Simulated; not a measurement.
# Hf2Te3F2: a trial structure relaxed, part 3 of 4

Aim: relax a trial structure of Hf2Te3F2 and see where it ends.

DFT PBE, scalar-relativistic, plane waves, PAW. The steps go on from the part before.

## Step 4: Full relaxation

The end of the coarse run is made exact in the group found at a tolerance of 0.06 Å and reduced to its primitive cell.

input.yaml reads:

```yaml
crystal:
  lattice:
    - [5.6523341841, 0.0, 0.0]
    - [0.0, 5.6523341841, 0.0]
    - [0.0, 0.0, 5.8514112851]
  atoms:
    - { symbol: Hf, position: [0.0, 0.0, 0.0] }
    - { symbol: Hf, position: [0.5, 0.5, 0.5] }
    - { symbol: Te, position: [0.5, 0.0, 0.0] }
    - { symbol: Te, position: [0.0, 0.5, 0.0] }
    - { symbol: Te, position: [0.5, 0.5, 0.0] }
    - { symbol: F, position: [0.5, 0.0, 0.5] }
    - { symbol: F, position: [0.0, 0.5, 0.5] }
basis:
  ecutwfc: 420
kpoints:
  mp_grid: { grid: [8, 8, 6] }
hamiltonian:
  xc: pbe
scf:
  occupations: { method: gaussian, width: 0.1 }
output:
  forces: true
  stress: true
  eigenvalues: true
relax:
  adjacent_minimum: "off"
  f_tol: 0.01
  max_steps: 80
  cell: { stress_tol: 0.05 }
```

On the command line:

```console
dft run input.yaml --threads 1 --pin off --max-ram 2560MiB --backend cpu --events-out ev --progress --plain --runs-dir out
```

Output:

```text
Warning: RAYON_NUM_THREADS=1 ignored (pool sized by the plan → 1); use --threads N
Engine: dft, x86_64-unknown-linux-gnu
Pseudopotentials: kind: paw
Pseudopotential: Hf, paw, valence charge 26, recommended cutoff 420 eV (normal), Hf.paw
Pseudopotential: Te, paw, valence charge 16, recommended cutoff 420 eV (normal), Te.paw
Pseudopotential: F, paw, valence charge 7, recommended cutoff 420 eV (normal), F.paw
Functional definition: PBE
  parameter kappa = 0.804
  parameter beta = 0.06672455060314922
  exchange = pbe_x(kappa = kappa, mu = beta*pi^2/3)
  correlation = pbe_c(beta = beta)
Crystal: 7 atoms, lattice volume = 186.946 Å³
Basis set: ecut = 420 eV, 3711 PW (Γ), exchange–correlation on 80×80×80 points (8 copies of the dense FFT grid, shifted against one another)
Bands: 69, of which v1, the nominal top of the filled ones, is band 57 counted from 1 (56 counted from 0)
Symmetry: 16 space group operations
Space group: P4/mmm (ITA 123), of the structure as read, at distance tolerance 5.7e-5 Å
k-points: 60 of 384
Non-local potential: Hf, projectors of the file, l = 0: 3, l = 1: 2, l = 2: 2, l = 3: 3
Non-local potential: Te, projectors of the file, l = 0: 2, l = 1: 2, l = 2: 2, l = 3: 2
Non-local potential: F, projectors of the file, l = 0: 2, l = 1: 2, l = 2: 1
PAW form: soft (Blöchl's): semilocal exchange-correlation on the pseudo side does not see the compensation charge
PAW one-centre angular grid: Hf, 590 points (default); XC on 64 Gauss nodes
PAW one-centre angular grid: Te, 590 points (default); XC on 64 Gauss nodes
PAW one-centre angular grid: F, 110 points (default); XC on 64 Gauss nodes
Initial density: superposition of atomic densities (neutral atoms: chi_scale 0, normalization atom), corrected by the library's trained network
Initial wavefunctions: pseudopotential atomic-orbital guess
Functional: x = pbe(κ = 0.804, μ = 0.2195149727645171), c = pbe(β = 0.06672455060314922)
SCF iter   1: F=—  HF=-53995.055040 eV  |F-HF|=—  |Δ(HF+E_count)|=         —  Δρ=7.44e-3  dr2=3.53e-1  ethr=1.77e-3  ⟨swp⟩=6.4  Hψ=15517  notcnv=0
preconditioner: auto → LDOS  [metal: Δε(μ)=0.002 eV  Ē_g=11.369 eV  σ=0.100 eV  W_gap=0.01  n_scr=56 (ndim 8)  ℏωp=22.4 eV  f_vac=0.138  D(μ)=7.41/eV (n_scr^D=64)  β→1.0]
SCF iter   2: F=—  HF=-53995.024909 eV  |F-HF|=—  |Δ(HF+E_count)|=   3.01e-2  Δρ=3.26e-3  dr2=3.80e-2  ethr=3.09e-4  ⟨swp⟩=2.0  Hψ=5293  notcnv=0  defer=124
SCF iter   3: F=—  HF=-53995.024724 eV  |F-HF|=—  |Δ(HF+E_count)|=   1.85e-4  Δρ=1.65e-3  dr2=1.68e-2  ethr=3.33e-5  ⟨swp⟩=2.0  Hψ=7582  notcnv=0  defer=124
SCF iter   4: F=—  HF=-53995.022907 eV  |F-HF|=—  |Δ(HF+E_count)|=   1.82e-3  Δρ=5.97e-4  dr2=1.78e-3  ethr=1.48e-5  ⟨swp⟩=2.0  Hψ=7049  notcnv=0  defer=124
SCF iter   5: F=—  HF=-53995.022673 eV  |F-HF|=—  |Δ(HF+E_count)|=   2.34e-4  Δρ=2.07e-4  dr2=1.71e-4  ethr=1.56e-6  ⟨swp⟩=2.0  Hψ=6313  notcnv=0  defer=124
SCF iter   6: F=—  HF=-53995.022699 eV  |F-HF|=—  |Δ(HF+E_count)|=   2.60e-5  Δρ=6.55e-5  dr2=1.62e-5  ethr=1.50e-7  ⟨swp⟩=2.0  Hψ=4855  notcnv=0  defer=124
SCF iter   7: F=—  HF=-53995.022774 eV  |F-HF|=—  |Δ(HF+E_count)|=   7.51e-5  Δρ=3.28e-5  dr2=5.19e-6  ethr=1.42e-8  ⟨swp⟩=2.1  Hψ=6517  notcnv=0  defer=89
SCF iter   8: F=—  HF=-53995.022774 eV  |F-HF|=—  |Δ(HF+E_count)|=   3.58e-7  Δρ=1.26e-5  dr2=5.24e-7  ethr=4.55e-9  ⟨swp⟩=2.0  Hψ=7383  notcnv=0  defer=87
SCF iter   9: F=—  HF=-53995.022774 eV  |F-HF|=—  |Δ(HF+E_count)|=   6.01e-8  Δρ=5.57e-6  dr2=1.03e-7  ethr=8.77e-11  ⟨swp⟩=10.4  Hψ=16986  notcnv=0
SCF iter  10: F=-53995.022774 eV  HF=-53995.022774 eV  |F-HF|=1.55e-8  |Δ(HF+E_count)|=   5.72e-8  Δρ=2.79e-6  dr2=2.44e-8  ethr=8.77e-11  ⟨swp⟩=5.1  Hψ=13634  notcnv=0
SCF 1 converged in 10 iterations: F = -53995.022774 eV  dr2 = 2.44e-8
relax step   1: F+E_penalty+E_count = -53995.02277416 eV  Δ(F+E_penalty+E_count) = +0.000e0 eV  max|allowed force component| = 4.767e-29 eV/Å  Δτ_max = 0.0000 Å  P = +0.459 GPa  Ω = 186.946 Å³  (10 SCF iters, dr2 threshold 1.00e-7 eV, accepted)
Crystal: 7 atoms, lattice volume = 189.100 Å³
Basis set: ecut = 420 eV, 3743 PW (Γ), exchange–correlation on 80×80×80 points (8 copies of the dense FFT grid, shifted against one another)
Initial density: handed on by an earlier stage of this run
Initial wavefunctions: those handed on with the density
iter 1 solved again at ethr=3.10e-4 eV; its pass at ethr=3.10e-3 eV (dr2=3.54e-1 eV) is discarded
SCF iter   1: F=—  HF=-53995.057830 eV  |F-HF|=—  |Δ(HF+E_count)|=         —  Δρ=6.58e-3  dr2=3.56e-1  ethr=3.10e-4  ⟨swp⟩=1.0  Hψ=19853  notcnv=0
preconditioner: auto → LDOS  [metal: Δε(μ)=0.006 eV  Ē_g=11.289 eV  σ=0.100 eV  W_gap=0.04  n_scr=56 (ndim 8)  ℏωp=22.3 eV  f_vac=0.142  D(μ)=9.40/eV (n_scr^D=80)  β→1.0]
SCF iter   2: F=—  HF=-53995.031541 eV  |F-HF|=—  |Δ(HF+E_count)|=   2.63e-2  Δρ=2.58e-3  dr2=1.15e-2  ethr=3.10e-4  ⟨swp⟩=2.0  Hψ=4670  notcnv=0  defer=1
SCF iter   3: F=—  HF=-53995.031538 eV  |F-HF|=—  |Δ(HF+E_count)|=   2.75e-6  Δρ=1.39e-3  dr2=1.16e-2  ethr=1.01e-5  ⟨swp⟩=2.0  Hψ=7955  notcnv=0  defer=5
SCF iter   4: F=—  HF=-53995.030574 eV  |F-HF|=—  |Δ(HF+E_count)|=   9.64e-4  Δρ=3.05e-4  dr2=1.92e-4  ethr=1.01e-5  ⟨swp⟩=2.0  Hψ=6070  notcnv=0  defer=5
SCF iter   5: F=—  HF=-53995.030491 eV  |F-HF|=—  |Δ(HF+E_count)|=   8.30e-5  Δρ=1.57e-4  dr2=1.21e-4  ethr=1.69e-7  ⟨swp⟩=3.0  Hψ=7887  notcnv=0  defer=5
SCF iter   6: F=—  HF=-53995.030495 eV  |F-HF|=—  |Δ(HF+E_count)|=   3.28e-6  Δρ=7.32e-5  dr2=2.88e-5  ethr=1.06e-7  ⟨swp⟩=2.0  Hψ=5232  notcnv=0  defer=5
SCF iter   7: F=—  HF=-53995.030500 eV  |F-HF|=—  |Δ(HF+E_count)|=   4.82e-6  Δρ=2.55e-5  dr2=3.25e-6  ethr=2.52e-8  ⟨swp⟩=2.0  Hψ=4686  notcnv=0  defer=5
SCF iter   8: F=-53995.030500 eV  HF=-53995.030500 eV  |F-HF|=9.53e-8  |Δ(HF+E_count)|=   3.25e-7  Δρ=5.95e-6  dr2=1.35e-7  ethr=6.14e-10  ⟨swp⟩=7.6  Hψ=18757  notcnv=0
SCF 2 converged in 8 iterations: F = -53995.030500 eV  dr2 = 1.35e-7
relax step   2: F+E_penalty+E_count = -53995.03049976 eV  Δ(F+E_penalty+E_count) = -7.726e-3 eV  max|allowed force component| = 9.444e-29 eV/Å  Δτ_max = 0.0000 Å  P = -0.858 GPa  Ω = 189.100 Å³  energy of the carried Pulay correction = -1.764e-3 eV  (8 SCF iters, dr2 threshold 7.00e-7 eV, accepted)
Crystal: 7 atoms, lattice volume = 186.461 Å³
iter 1 solved again at ethr=6.71e-5 eV; its pass at ethr=3.10e-3 eV (dr2=7.65e-2 eV) is discarded
SCF iter   1: F=—  HF=-53995.051058 eV  |F-HF|=—  |Δ(HF+E_count)|=         —  Δρ=3.68e-3  dr2=7.60e-2  ethr=6.71e-5  ⟨swp⟩=2.0  Hψ=15239  notcnv=0
preconditioner: auto → LDOS  [metal: Δε(μ)=0.014 eV  Ē_g=11.329 eV  σ=0.100 eV  W_gap=0.08  n_scr=56 (ndim 8)  ℏωp=22.4 eV  f_vac=0.137  D(μ)=8.06/eV (n_scr^D=80)  β→1.0]
SCF iter   2: F=—  HF=-53995.041859 eV  |F-HF|=—  |Δ(HF+E_count)|=   9.20e-3  Δρ=2.15e-3  dr2=1.02e-2  ethr=6.67e-5  ⟨swp⟩=2.0  Hψ=5155  notcnv=0
SCF iter   3: F=—  HF=-53995.041884 eV  |F-HF|=—  |Δ(HF+E_count)|=   2.50e-5  Δρ=7.43e-4  dr2=3.00e-3  ethr=8.95e-6  ⟨swp⟩=2.0  Hψ=7590  notcnv=0  defer=4
SCF iter   4: F=—  HF=-53995.041570 eV  |F-HF|=—  |Δ(HF+E_count)|=   3.14e-4  Δρ=3.57e-4  dr2=3.64e-4  ethr=2.63e-6  ⟨swp⟩=2.0  Hψ=7368  notcnv=0  defer=4
SCF iter   5: F=—  HF=-53995.041497 eV  |F-HF|=—  |Δ(HF+E_count)|=   7.28e-5  Δρ=1.28e-4  dr2=6.84e-5  ethr=3.19e-7  ⟨swp⟩=2.0  Hψ=7294  notcnv=0  defer=4
SCF iter   6: F=—  HF=-53995.041514 eV  |F-HF|=—  |Δ(HF+E_count)|=   1.66e-5  Δρ=6.15e-5  dr2=1.86e-5  ethr=6.00e-8  ⟨swp⟩=2.0  Hψ=4777  notcnv=0  defer=4
SCF iter   7: F=—  HF=-53995.041517 eV  |F-HF|=—  |Δ(HF+E_count)|=   3.11e-6  Δρ=3.20e-5  dr2=4.44e-6  ethr=1.63e-8  ⟨swp⟩=2.0  Hψ=6043  notcnv=0  defer=4
SCF iter   8: F=-53995.041516 eV  HF=-53995.041516 eV  |F-HF|=1.90e-7  |Δ(HF+E_count)|=   4.20e-7  Δρ=7.94e-6  dr2=1.01e-7  ethr=6.14e-10  ⟨swp⟩=4.1  Hψ=18266  notcnv=0
SCF 3 converged in 8 iterations: F = -53995.041516 eV  dr2 = 1.01e-7
relax step   3: F+E_penalty+E_count = -53995.04151621 eV  Δ(F+E_penalty+E_count) = -1.102e-2 eV  max|allowed force component| = 7.984e-29 eV/Å  Δτ_max = 0.0000 Å  P = +0.045 GPa  Ω = 186.461 Å³  energy of the carried Pulay correction = +8.002e-4 eV  (8 SCF iters, dr2 threshold 7.00e-7 eV, accepted)
[... 12 lines left out ...]
relax step   4: F+E_penalty+E_count = -53995.04133503 eV  Δ(F+E_penalty+E_count) = +1.812e-4 eV  max|allowed force component| = 3.989e-29 eV/Å  Δτ_max = 0.0000 Å  P = -0.003 GPa  Ω = 186.741 Å³  energy of the carried Pulay correction = +4.948e-4 eV  (8 SCF iters, dr2 threshold 4.07e-8 eV, accepted)
[... 11 lines left out ...]
relax step   5: F+E_penalty+E_count = -53995.04133265 eV  Δ(F+E_penalty+E_count) = +2.374e-6 eV  max|allowed force component| = 2.761e-29 eV/Å  Δτ_max = 0.0000 Å  P = -0.004 GPa  Ω = 186.741 Å³  stress off target by 5.02e-2 GPa  SCF on the basis re-selected at this cell (its energy is not comparable with the rows above)  (7 SCF iters)
[... 12 lines left out ...]
relax step   6: F+E_penalty+E_count = -53995.04143577 eV  Δ(F+E_penalty+E_count) = -1.031e-4 eV  max|allowed force component| = 6.773e-29 eV/Å  Δτ_max = 0.0000 Å  P = -0.000 GPa  Ω = 186.673 Å³  energy of the carried Pulay correction = +7.751e-5 eV  (7 SCF iters, dr2 threshold 6.30e-9 eV, accepted)
iter 1 solved again at ethr=1.78e-7 eV; its pass at ethr=3.10e-3 eV (dr2=2.03e-4 eV) is discarded
SCF iter   1: F=—  HF=-53995.041309 eV  |F-HF|=—  |Δ(HF+E_count)|=         —  Δρ=4.97e-6  dr2=1.67e-8  ethr=1.78e-7  ⟨swp⟩=4.0  Hψ=26980  notcnv=0
eigensolver tolerance schedule: the retry pair's looser diagonalisation over-reported the residual by 12124.66 of it (diagonalisation noise at 2.30 of the residual, at the tolerance the schedule requests for it); recorded, not acted on — ethr = c·dr2/N_el stays at c = 1.0e-1
preconditioner: auto → LDOS  [metal: Δε(μ)=0.006 eV  Ē_g=11.342 eV  σ=0.100 eV  W_gap=0.04  n_scr=56 (ndim 8)  ℏωp=22.4 eV  f_vac=0.139  D(μ)=8.30/eV (n_scr^D=80)  β→1.0]
SCF iter   2: F=—  HF=-53995.041338 eV  |F-HF|=—  |Δ(HF+E_count)|=   2.92e-5  Δρ=2.97e-6  dr2=8.67e-9  ethr=1.47e-11  ⟨swp⟩=3.8  Hψ=10827  notcnv=0
SCF iter   3: F=—  HF=-53995.041338 eV  |F-HF|=—  |Δ(HF+E_count)|=   3.83e-9  Δρ=1.05e-6  dr2=1.19e-9  ethr=7.60e-12  ⟨swp⟩=2.0  Hψ=6178  notcnv=0
SCF iter   4: F=—  HF=-53995.041338 eV  |F-HF|=—  |Δ(HF+E_count)|=   1.56e-9  Δρ=2.86e-7  dr2=1.28e-10  ethr=1.04e-12  ⟨swp⟩=2.0  Hψ=7574  notcnv=0
SCF iter   5: F=—  HF=-53995.041338 eV  |F-HF|=—  |Δ(HF+E_count)|=  1.46e-11  Δρ=1.80e-7  dr2=1.09e-10  ethr=1.00e-12  ⟨swp⟩=6.6  Hψ=17169  notcnv=0
SCF iter   6: F=-53995.041338 eV  HF=-53995.041338 eV  |F-HF|=4.37e-11  |Δ(HF+E_count)|=  2.91e-11  Δρ=1.07e-7  dr2=3.73e-11  ethr=1.00e-12  ⟨swp⟩=3.0  Hψ=13948  notcnv=0
SCF 7 converged in 6 iterations: F = -53995.041338 eV  dr2 = 3.73e-11
relax step   7: F+E_penalty+E_count = -53995.04133800 eV  Δ(F+E_penalty+E_count) = +9.777e-5 eV  max|allowed force component| = 2.919e-29 eV/Å  Δτ_max = 0.0000 Å  P = -0.001 GPa  Ω = 186.673 Å³  stress off target by 3.60e-3 GPa  SCF on the basis re-selected at this cell (its energy is not comparable with the rows above)  (6 SCF iters)
basis re-selected at this cell: Δ(F+E_penalty+E_count) = +9.777e-5 eV, ΔP = -0.000 GPa vs the last step (what re-selecting the basis moved, of the pressure what is left beyond the Pulay correction that the steps carried, after the strain that the cell walked since its last selection, with what the two solves' SCF thresholds leave and, on support functions, any second-order correction that the steps lacked; it is no measure of the basis error at this ecutwfc). This SCF's stress stands 3.60e-3 GPa from its target on what of the cell is left free (relax.cell.stress_tol is 5.00e-2 GPa) and its largest allowed force component is 2.92e-29 eV/Å (relax.f_tol is 1.00e-2 eV/Å): within both
SCF converged after 6 iterations
Free energy (F): -53995.041338 eV
Harris-Foulkes:  -53995.041338 eV  (|F-HF|=4.37e-11)
Internal energy: -53994.999852 eV  (E = F + TS)
E sigma→0 (E₀):  -53995.020595 eV
Entropy (-TS):   -0.041486 eV (-5.927 meV/atom)
Fermi energy:    10.149003 eV
--- Per-component energies (eV) ---
  E_band       = -1284.072046
  E_kinetic    = 1790.840843
  E_local      = -19060.260401  (includes V_loc(G=0)·N_el)
  E_nonlocal   = -3275.360260
  E_hartree    = 9356.715844
  E_xc         = -1126.591990
  E_vxc        = -1041.729048  (∫ρ·V_xc dr)
  E_paw        = -28236.408608  (= ΣΔE_a)
  E_vpaw       = 1589.001811  (= ΣTr[D̂ρ^β])
  E_aug_tail   = 0.003628  (compensation charges beyond the density's cutoff)
  E_ewald      = -13443.938907
  E_smearing   = -0.041486  (= −TS)
  E_closure    = -0.000000  (closes the sum)
  Σ components = -53995.041338   (vs F -53995.041338, Δ=0.00e0)
--- Forces (eV/Å), atoms counted from 1 ---
  atom   1  Hf    -0.00000000    -0.00000000     0.00000000
  atom   2  Hf     0.00000000     0.00000000     0.00000000
  atom   3  Te     0.00000000     0.00000000     0.00000000
  atom   4  Te     0.00000000     0.00000000     0.00000000
  atom   5  Te    -0.00000000     0.00000000     0.00000000
  atom   6  F      0.00000000     0.00000000     0.00000000
  atom   7  F      0.00000000     0.00000000     0.00000000
  max |Σ_I F_I| component: 8.68e-29 eV/Å
--- Stress (GPa, compression-positive) ---
        0.000994       0.000000       0.000000
        0.000000       0.000994       0.000000
        0.000000       0.000000      -0.003596
  P = ⅓ Tr σ = -0.0005 GPa (-0.005 kbar)
--- Band table (eV; the first three rows and the last of 60) ---
  k-point 0: bands = ["-54.4299", "-53.3968", "-27.9271", "-27.8855", "-27.7621", "-27.7609", "-27.7609", "-27.3646", "-27.3458", "-27.3368", "-27.3368", "-27.3004", "-27.2972", "-27.2255", "-27.2241", "-27.2074", "-27.2074", "-23.0956", "-23.0956", "-22.7229", "-22.2164", "-21.9511", "-21.9511", "-12.3771", "-12.3565", "-4.5456", "-4.5456", "-4.3912", "-4.3888", "-4.3293", "-4.3293", "-4.3199", "-4.2149", "-3.4377", "-3.4212", "-3.4212", "-3.3701", "-3.3521", "-3.2741", "-3.2741", "-1.3975", "0.2473", "3.3423", "3.3423", "4.4395", "5.3346", "5.6306", "5.6306", "6.1532", "6.1532", "6.7939", "7.6833", "7.6833", "9.1223", "9.2494", "9.4054", "9.4054", "9.8882", "10.0261", "10.6598", "10.6743", "10.6743", "10.7004", "10.7888", "11.0056", "11.6051", "11.6373", "14.4513", "14.4513"]
  k-point 1: bands = ["-54.4299", "-53.3968", "-27.9271", "-27.8855", "-27.7635", "-27.7609", "-27.7609", "-27.3647", "-27.3458", "-27.3368", "-27.3368", "-27.3004", "-27.2972", "-27.2255", "-27.2241", "-27.2074", "-27.2074", "-23.0955", "-23.0955", "-22.7206", "-22.2164", "-21.9511", "-21.9511", "-12.3767", "-12.3563", "-4.5456", "-4.5456", "-4.3912", "-4.3889", "-4.3394", "-4.3291", "-4.3291", "-4.1759", "-3.4377", "-3.4212", "-3.4212", "-3.3701", "-3.3521", "-3.2741", "-3.2741", "-1.4202", "0.2701", "3.3399", "3.3399", "4.4567", "5.5170", "5.5880", "5.5880", "6.1687", "6.1687", "6.3324", "7.6419", "7.6419", "9.2329", "9.2856", "9.5103", "9.5924", "9.5924", "9.7404", "10.6436", "10.6764", "10.6764", "10.8152", "10.9230", "11.5941", "11.6121", "11.9269", "14.3908", "14.3908"]
  k-point 2: bands = ["-54.4299", "-53.3968", "-27.9271", "-27.8855", "-27.7663", "-27.7610", "-27.7610", "-27.3648", "-27.3458", "-27.3368", "-27.3368", "-27.3004", "-27.2972", "-27.2255", "-27.2241", "-27.2074", "-27.2074", "-23.0952", "-23.0952", "-22.7160", "-22.2164", "-21.9511", "-21.9511", "-12.3757", "-12.3558", "-4.5456", "-4.5456", "-4.3912", "-4.3890", "-4.3611", "-4.3287", "-4.3287", "-4.1150", "-3.4377", "-3.4212", "-3.4212", "-3.3701", "-3.3521", "-3.2741", "-3.2741", "-1.4645", "0.3317", "3.3348", "3.3348", "4.2689", "5.5072", "5.5072", "5.9641", "6.0536", "6.2060", "6.2060", "7.5569", "7.5569", "8.5569", "8.8012", "9.3678", "10.0152", "10.0152", "10.1645", "10.5206", "10.6664", "10.6664", "10.9420", "11.0752", "11.5683", "11.6556", "13.6177", "14.0406", "14.0406"]
  k-point 59: bands = ["-54.4299", "-53.3967", "-27.8980", "-27.8824", "-27.7588", "-27.7588", "-27.7537", "-27.3789", "-27.3789", "-27.3397", "-27.3387", "-27.3008", "-27.3008", "-27.2305", "-27.2305", "-27.2084", "-27.2069", "-23.0963", "-23.0963", "-22.7137", "-22.2154", "-21.9395", "-21.9395", "-12.3534", "-12.3534", "-4.5445", "-4.5445", "-4.3912", "-4.3887", "-4.3328", "-4.3281", "-4.3281", "-3.4371", "-3.4294", "-3.4294", "-3.3692", "-3.3521", "-3.2807", "-3.2807", "-2.8451", "-1.9646", "-1.9646", "4.0349", "4.0435", "5.3055", "5.4977", "5.8648", "6.1739", "6.1739", "6.2163", "6.3940", "7.2215", "7.2215", "7.7635", "7.7635", "7.9113", "7.9792", "10.6141", "10.6825", "11.3466", "11.3466", "11.7850", "11.8482", "11.8997", "11.8997", "12.6085", "12.8561", "14.8577", "14.8577"]
--- Relaxed structure (5 steps of the walk, 5 accepted, 2 SCFs on fresh bases) ---
  F+E_penalty+E_count = -53995.04133800 eV   max|allowed force component| = 2.919e-29 eV/Å   (the final SCF, on the basis selected at the relaxed cell)
  cell:  # Å, volume = 186.6731 Å³
    - [5.695143449695781, 1.5230688685086836e-33, 0.0]
    - [1.5230688685086836e-33, 5.695143449695781, 0.0]
    - [0.0, 0.0, 5.755357582549844]
  atoms:
    - { symbol: Hf, position: [-8.788650785279011e-36, 1.4438794813216145e-36, 0.0] }
    - { symbol: Hf, position: [0.5, 0.5, 0.49999999999999994] }
    - { symbol: Te, position: [0.5, 2.37556796968059e-36, 0.0] }
    - { symbol: Te, position: [4.920479829145809e-36, 0.5, 0.0] }
    - { symbol: Te, position: [0.5, 0.5, 0.0] }
    - { symbol: F, position: [0.5, -8.187925618358778e-37, 0.49999999999999994] }
    - { symbol: F, position: [-4.130208343484173e-36, 0.5, 0.49999999999999994] }
```

It took 4.7 min on 1 thread of Intel Xeon at 2.60GHz (Ice Lake), shared host; peak memory 0.87 GiB.

The steps of the relaxation:

| step | E - E(step 1) (eV/cell) | largest force component (eV/Å) | pressure (GPa) | volume (Å³) |
| --- | --- | --- | --- | --- |
| 1 | 0.0000 | 0.0000 | 0.46 | 186.95 |
| 2 | -0.0077 | 0.0000 | -0.86 | 189.10 |
| 3 | -0.0187 | 0.0000 | 0.05 | 186.46 |
| 4 | -0.0186 | 0.0000 | 0.00 | 186.74 |
| 5 | -0.0186 | 0.0000 | 0.00 | 186.74 |
| 6 | -0.0187 | 0.0000 | 0.00 | 186.67 |
| 7 | -0.0186 | 0.0000 | 0.00 | 186.67 |

Step 1 is the start. Steps 5, 7 each repeat the geometry before them on a plane-wave basis chosen anew, so the energy can jump there without any move.

|  | before | after | change |
| --- | --- | --- | --- |
| a (Å) | 5.652 | 5.695 | +0.8 % |
| b (Å) | 5.652 | 5.695 | +0.8 % |
| c (Å) | 5.851 | 5.755 | -1.6 % |
| volume (Å³/atom) | 26.71 | 26.67 | -0.1 % |
| shortest distance (Å) | 2.826 | 2.848 | +0.8 % |
| space group (0.01 Å) | P4/mmm | P4/mmm | same |

Forces and stress were held to the start's 16 operations: a distortion of lower symmetry was not tested.

(Part 3 of 4 ends here.)
